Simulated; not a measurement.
# SbPdS: the cost of one run

Computed with an electronic-structure code (DFT PBE, scalar-relativistic, plane waves, PAW, unless a step's input says otherwise).

2 further runs of the same task are left out: 2 set aside as unsound or not needed. Runs told in other sessions of the task aren't counted.

## Step 1: Starting point

The structure is cubic, space group P2_13 (No. 198). The conventional cell has a = 6.275 Å, b = 6.275 Å, c = 6.275 Å, α = 90.00°, β = 90.00°, γ = 90.00°. Around Sb (site symmetry 3) lie 1 S at 2.51 Å and 3 Pd at 2.67 Å. Pd (site symmetry 3) is surrounded by 3 S at 2.58 Å and 3 Sb at 2.67 Å. S (site symmetry 3) has 1 Sb at 2.51 Å and 3 Pd at 2.58 Å in its first shell of neighbours.

Structure file:

```
CELL_PARAMETERS angstrom
6.27499 0.00000 0.00000
0.00000 6.27499 0.00000
0.00000 0.00000 6.27499
ATOMIC_POSITIONS crystal
Sb 0.12043 0.62043 0.87957
Sb 0.62043 0.87957 0.12043
Sb 0.87957 0.12043 0.62043
Sb 0.37957 0.37957 0.37957
Pd 0.48981 0.98981 0.51019
Pd 0.98981 0.51019 0.48981
Pd 0.51019 0.48981 0.98981
Pd 0.01019 0.01019 0.01019
S 0.88969 0.38969 0.11031
S 0.38969 0.11031 0.88969
S 0.11031 0.88969 0.38969
S 0.61031 0.61031 0.61031
```

(A quick probe on a coarse mesh, which set the mesh and smearing, is not shown.)

## Step 3: The relaxation

File input.yaml:

```yaml
crystal:
  lattice:
    - [6.274986, 0.0, 0.0]
    - [0.0, 6.274986, 0.0]
    - [0.0, 0.0, 6.274986]
  atoms:
    - { symbol: Sb, position: [0.120429, 0.620429, 0.879571] }
    - { symbol: Sb, position: [0.620429, 0.879571, 0.120429] }
    - { symbol: Sb, position: [0.879571, 0.120429, 0.620429] }
    - { symbol: Sb, position: [0.379571, 0.379571, 0.379571] }
    - { symbol: Pd, position: [0.489811, 0.989811, 0.510189] }
    - { symbol: Pd, position: [0.989811, 0.510189, 0.489811] }
    - { symbol: Pd, position: [0.510189, 0.489811, 0.989811] }
    - { symbol: Pd, position: [0.010189, 0.010189, 0.010189] }
    - { symbol: S, position: [0.88969, 0.38969, 0.11031] }
    - { symbol: S, position: [0.38969, 0.11031, 0.88969] }
    - { symbol: S, position: [0.11031, 0.88969, 0.38969] }
    - { symbol: S, position: [0.61031, 0.61031, 0.61031] }
basis:
  ecutwfc: 420
kpoints:
  mp_grid: { grid: [6, 6, 6] }
hamiltonian:
  xc: pbe
scf:
  occupations: { method: gaussian, width: 0.1 }
output:
  forces: true
  stress: true
  eigenvalues: true
relax:
  adjacent_minimum: "off"
  f_tol: 0.01
  max_steps: 80
  cell: { stress_tol: 0.05 }
```

Command:

```bash
$ dft run input.yaml --threads 1 --pin off --max-ram 2560MiB --backend cpu --events-out ev --progress --plain --runs-dir out
```

What time and memory should one allow on 1 thread of Arm Neoverse V1, shared host?

About 6.9 min, with a peak of 0.71 GiB.
